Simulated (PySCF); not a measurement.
# One shape, several levels: triplet C3H10Ge

Wanted: a comparison of 4 runs (UHF/STO-3G, UHF/3-21G, UB3LYP/6-31G*, USCS-MP2/cc-pVDZ) of triplet C3H10Ge. Input form: a Python script.

Program for the calculation: PySCF 2.14.0.

## Step 1: Starting point

C3H10Ge has 14 atoms, charge 0, and is taken as a triplet. As SMILES of the parent species, `C[CH2][GeH2][CH3]`. Geometry: relaxed at PBE0-D4/def2-TZVP. This is one conformer, not always the lowest. That shape belongs to the parent species and isn't relaxed for this state.

Bond lengths: C1–C2 1.523 Å, C2–Ge3 1.963 Å, Ge3–C4 1.956 Å, C1–H5 1.093 Å, C1–H6 1.094 Å, C1–H7 1.093 Å, C2–H8 1.094 Å, C2–H9 1.094 Å, Ge3–H10 1.545 Å, Ge3–H11 1.544 Å, C4–H12 1.091 Å, C4–H13 1.091 Å, C4–H14 1.091 Å. Some angles: C1–C2–Ge3 113.2°, C2–Ge3–C4 110.8°, C1–C2–H8 110.7°, C1–C2–H9 110.6°, Ge3–C2–H8 107.7°, Ge3–C2–H9 107.8°, C2–C1–H5 111.7°, C2–C1–H6 111.6°, C2–C1–H7 111.4°, C2–Ge3–H10 109.1°.

## Step 2: A single-point energy at UHF/STO-3G (run 1)

Input file job.py:

```python
from pyscf import gto, scf

mol = gto.M(
    atom='''
C     -0.804700     1.069400     1.273300
C     -0.602700    -0.424200     1.057900
Ge     0.856500    -0.836300    -0.188200
C      0.504900    -0.061400    -1.949500
H     -1.051300     1.582300     0.339900
H     -1.618500     1.268300     1.976400
H      0.096500     1.540700     1.674800
H     -1.514600    -0.885900     0.667400
H     -0.384300    -0.924100     2.005700
H      2.176800    -0.259100     0.370200
H      1.019600    -2.366100    -0.319400
H      0.423900     1.024500    -1.881100
H     -0.427900    -0.455000    -2.357000
H      1.312900    -0.302300    -2.641600
''',
    basis='sto-3g',
    max_memory=1860,
    verbose=4,
    spin=2,
)

mf = scf.UHF(mol)
mf.conv_tol = 1e-10
mf.kernel()
if not mf.converged:
    mf = mf.newton().run(mf.mo_coeff, mf.mo_occ)

e_tot = mf.e_tot
print('E(%s) = %.9f' % ('HF', e_tot))
```

Run with:

```
$ OMP_NUM_THREADS=1 python job.py
```

What it wrote:

```text
PySCF version 2.14.0

[... 49 lines left out ...]
WARN: HOMO 0.109991226663057 >= LUMO -0.440122427107693
[... 11 lines left out ...]
WARN: HOMO 0.106626412010222 >= LUMO 0.0165437290397514
[... 56 lines left out ...]
converged SCF energy = -2169.42541997653  <S^2> = 2.0135306  2S+1 = 3.0090069
E(HF) = -2169.425419977
```

Run time: 0.68 s. Hardware: 1 thread of Intel Xeon 6975P-C (Granite Rapids), shared host; peak memory 0.1 GiB.

## Step 3: A single-point energy at UHF/3-21G (run 2)

Input file calc.py:

```python
from pyscf import gto

mol = gto.M(
    atom='''
C     -0.804700     1.069400     1.273300
C     -0.602700    -0.424200     1.057900
Ge     0.856500    -0.836300    -0.188200
C      0.504900    -0.061400    -1.949500
H     -1.051300     1.582300     0.339900
H     -1.618500     1.268300     1.976400
H      0.096500     1.540700     1.674800
H     -1.514600    -0.885900     0.667400
H     -0.384300    -0.924100     2.005700
H      2.176800    -0.259100     0.370200
H      1.019600    -2.366100    -0.319400
H      0.423900     1.024500    -1.881100
H     -0.427900    -0.455000    -2.357000
H      1.312900    -0.302300    -2.641600
''',
    charge=0,
    max_memory=1860,
    verbose=3,
    spin=2,
    basis='3-21g',
)

mf = mol.UHF()
mf.conv_tol = 1e-10
mf.kernel()
if not mf.converged:
    mf = mf.newton().run(mf.mo_coeff, mf.mo_occ)

etot = mf.e_tot
print(f'total energy: {etot:.8f} hartree')
```

Run with:

```
$ OMP_NUM_THREADS=1 python calc.py
```

What it wrote:

```text
WARN: HOMO 0.097180099909929 >= LUMO -0.314578250539541

WARN: HOMO -0.0237889086640579 >= LUMO -0.177785621264892

WARN: HOMO -0.033087398540665 >= LUMO -0.120569547436529

WARN: HOMO -0.0426492849801461 >= LUMO -0.105302183358837

WARN: HOMO -0.0474365302650295 >= LUMO -0.0975392805166195

WARN: HOMO -0.0527357353146023 >= LUMO -0.0909782752634083

WARN: HOMO -0.0550371416269968 >= LUMO -0.0885193373166402

WARN: HOMO -0.0580879530815124 >= LUMO -0.0845071816237284

WARN: HOMO -0.0628776521671823 >= LUMO -0.077515061160268

WARN: HOMO -0.0615867038953093 >= LUMO -0.070412914475416

WARN: HOMO -0.0674896830162086 >= LUMO -0.0667444632705303

converged SCF energy = -2183.81436116353  <S^2> = 2.0106203  2S+1 = 3.0070719
total energy: -2183.81436116 hartree
```

Run time: 1.2 s. Hardware: 1 thread of Intel Xeon 6975P-C (Granite Rapids), shared host; peak memory 0.14 GiB.

## Step 4: The energy at UB3LYP/6-31G(d) (spherical functions) (run 3)

Input file job.py:

```python
from pyscf import gto, dft

mol = gto.M(
    atom='''
C     -1.520663     2.020873     2.406188
C     -1.138938    -0.801622     1.999141
Ge     1.618550    -1.580378    -0.355646
C      0.954123    -0.116029    -3.684021
H     -1.986669     2.990114     0.642318
H     -3.058522     2.396740     3.734855
H      0.182359     2.911501     3.164913
H     -2.862179    -1.674108     1.261203
H     -0.726222    -1.746296     3.790224
H      4.113556    -0.489628     0.699577
H      1.926765    -4.471281    -0.603579
H      0.801055     1.936024    -3.554764
H     -0.808614    -0.859825    -4.454084
H      2.481021    -0.571264    -4.991901
''',
    basis='6-31g*',
    max_memory=1860,
    unit='bohr',
    spin=2,
    verbose=3,
)

mf = dft.UKS(mol, xc='b3lyp')
mf.grids.level = 5
mf.conv_tol = 1e-10
mf.kernel()
if not mf.converged:
    mf = mf.newton().run(mf.mo_coeff, mf.mo_occ)

e_tot = mf.e_tot
print('E = %.10f Eh' % e_tot)
```

Run with:

```
$ OMP_NUM_THREADS=1 python job.py
```

What it wrote:

```text
WARN: HOMO 0.00230137618606996 >= LUMO -0.327411691120702

WARN: HOMO 0.0014917466651907 >= LUMO -0.22258240272899

WARN: HOMO -0.00304418640589166 >= LUMO -0.245731261065642

WARN: HOMO -0.00526383622680049 >= LUMO -0.263899412457996

WARN: HOMO -0.00949180975525454 >= LUMO -0.253619485021613

WARN: HOMO -0.0098725826452446 >= LUMO -0.247961669001781

WARN: HOMO -0.0115621718314478 >= LUMO -0.246798313468544

WARN: HOMO -0.0117406069210815 >= LUMO -0.244781827828857

WARN: HOMO -0.012233244014539 >= LUMO -0.243679089862427

WARN: HOMO -0.0134670837446831 >= LUMO -0.240497627535011

WARN: HOMO -0.014860811149402 >= LUMO -0.236858130723537

WARN: HOMO -0.0163094082039823 >= LUMO -0.234774537099786

WARN: HOMO -0.0145567755642526 >= LUMO -0.236378848481828

WARN: HOMO -0.0153485544625416 >= LUMO -0.23522620801265

WARN: HOMO -0.0147117478896215 >= LUMO -0.235759692341389

WARN: HOMO -0.015019930071452 >= LUMO -0.235342386443873

WARN: HOMO -0.0148538855833458 >= LUMO -0.235538672771822

WARN: HOMO -0.0148350957926424 >= LUMO -0.235511264233477

WARN: HOMO -0.0148455710057345 >= LUMO -0.235496703105162

WARN: HOMO -0.0148475997623203 >= LUMO -0.235499913539809

WARN: HOMO -0.0148469766318384 >= LUMO -0.235499325868441

WARN: HOMO -0.0148472338501922 >= LUMO -0.235499311376103

WARN: HOMO -0.0148472739188281 >= LUMO -0.235499412300914

converged SCF energy = -2196.82062748862  <S^2> = 2.0027287  2S+1 = 3.0018186
E = -2196.8206274886 Eh
```

Wall time 64 s (1 thread of Intel Xeon 6975P-C (Granite Rapids), shared host); peak memory 0.53 GiB.

## Step 5: A single-point energy at USCS-MP2/cc-pVDZ (run 4)

Input file input.py:

```python
from pyscf import gto, scf, mp

system = gto.M(
    atom='''
C     -0.804700     1.069400     1.273300
C     -0.602700    -0.424200     1.057900
Ge     0.856500    -0.836300    -0.188200
C      0.504900    -0.061400    -1.949500
H     -1.051300     1.582300     0.339900
H     -1.618500     1.268300     1.976400
H      0.096500     1.540700     1.674800
H     -1.514600    -0.885900     0.667400
H     -0.384300    -0.924100     2.005700
H      2.176800    -0.259100     0.370200
H      1.019600    -2.366100    -0.319400
H      0.423900     1.024500    -1.881100
H     -0.427900    -0.455000    -2.357000
H      1.312900    -0.302300    -2.641600
''',
    spin=2,
    basis='cc-pvdz',
    charge=0,
    max_memory=1860,
    verbose=3,
)

mf = scf.UHF(system)
mf.conv_tol = 1e-10
mf.kernel()
if not mf.converged:
    mf = mf.newton().run(mf.mo_coeff, mf.mo_occ)

pt = mp.MP2(mf, frozen=12).run()
e_tot = mf.e_tot + 1.2 * pt.e_corr_os + pt.e_corr_ss / 3
print('E = %.10f Eh' % e_tot)
```

Run with:

```
$ OMP_NUM_THREADS=1 python input.py
```

What it wrote:

```text
WARN: HOMO 0.0991355142393271 >= LUMO -0.288706230543663

WARN: HOMO -0.0456839734162418 >= LUMO -0.204025953288064

WARN: HOMO -0.0335307300684717 >= LUMO -0.122127797778828

WARN: HOMO -0.0361225487226555 >= LUMO -0.109730285627621

WARN: HOMO -0.0388623565322592 >= LUMO -0.10419116652441

WARN: HOMO -0.0410436667518455 >= LUMO -0.096959681828281

WARN: HOMO -0.0426248561401699 >= LUMO -0.0947132254035834

WARN: HOMO -0.0435070854921156 >= LUMO -0.093010995237246

WARN: HOMO -0.0434511952926089 >= LUMO -0.0933030876811674

[... 8 lines left out ...]
WARN: HOMO -0.0582197539351377 >= LUMO -0.0970506689292323
[... 11 lines left out ...]
WARN: HOMO -0.0430333908696943 >= LUMO -0.0944365592595195
[... 11 lines left out ...]
WARN: HOMO -0.0426099775980351 >= LUMO -0.0945584425442103
[... 11 lines left out ...]
WARN: HOMO -0.0425538690893639 >= LUMO -0.0946114088988819
[... 11 lines left out ...]
WARN: HOMO -0.0425186228392898 >= LUMO -0.0945738863777517
[... 1 line left out ...]
WARN: HOMO -0.0425130424259161 >= LUMO -0.0945725818220988

WARN: HOMO -0.0425080720808717 >= LUMO -0.0945723548951318

WARN: HOMO -0.0425052278510303 >= LUMO -0.0945724408932866

WARN: HOMO -0.0425041396509274 >= LUMO -0.094572204371639

WARN: HOMO -0.0425035613323299 >= LUMO -0.0945720500842921

WARN: HOMO -0.042503771397826 >= LUMO -0.0945712010104223

WARN: HOMO -0.0425037639022232 >= LUMO -0.0945708723722833

WARN: HOMO -0.0425037942614432 >= LUMO -0.0945709429396806

WARN: HOMO -0.042503889280324 >= LUMO -0.0945709283216187

converged SCF energy = -2194.44593699612  <S^2> = 2.0275241  2S+1 = 3.0182936
E(UMP2) = -2195.01051928375  E_corr = -0.564582287634479
E(SCS-UMP2) = -2195.01132582874  E_corr = -0.565388832620631
E = -2195.0113258287 Eh
```

Wall time 11 s (1 thread of Intel Xeon 6975P-C (Granite Rapids), shared host); peak memory 0.45 GiB.

## Step 6: Overview of the runs

| run | level | integration grid | frozen core orbitals | energy (Eh) | dipole moment (D) of the reference | ⟨S²⟩ | wall time |
| --- | --- | --- | --- | --- | --- | --- | --- |
| 1 | UHF/STO-3G | – | – | -2169.425420 | 1.58 | 2.014 | 0.68 s |
| 2 | UHF/3-21G | – | – | -2183.814361 | 4.25 | 2.011 | 1.2 s |
| 3 | UB3LYP/6-31G* (spherical functions) | 5 | – | -2196.820627 | 3.74 | 2.003 | 64 s |
| 4 | USCS-MP2/cc-pVDZ | – | 12 | -2195.011326 | 3.40 | 2.028 | 11 s |

## Step 7: Summary of results

```
                                                         quantity           value
                                              run 4: total energy  -2195.01133 Eh
                      run 4: dipole moment (Hartree–Fock density)          3.40 D
run 4: HOMO energy (Hartree–Fock orbitals) (highest over α and β)        -1.16 eV
              run 4: correlation energy (12 core orbitals frozen)      -565.4 mEh
                         run 4: ⟨S²⟩ of the reference determinant           2.028
```

**Reading.** Among the runs that give it from their own density at one geometry, the dipole moment runs from 1.58 D (UHF/STO-3G) to 4.25 D (UHF/3-21G). In run 1 the basis is minimal, so dipoles, gaps and forces are rough. All runs together took 77 s, the longest 64 s.
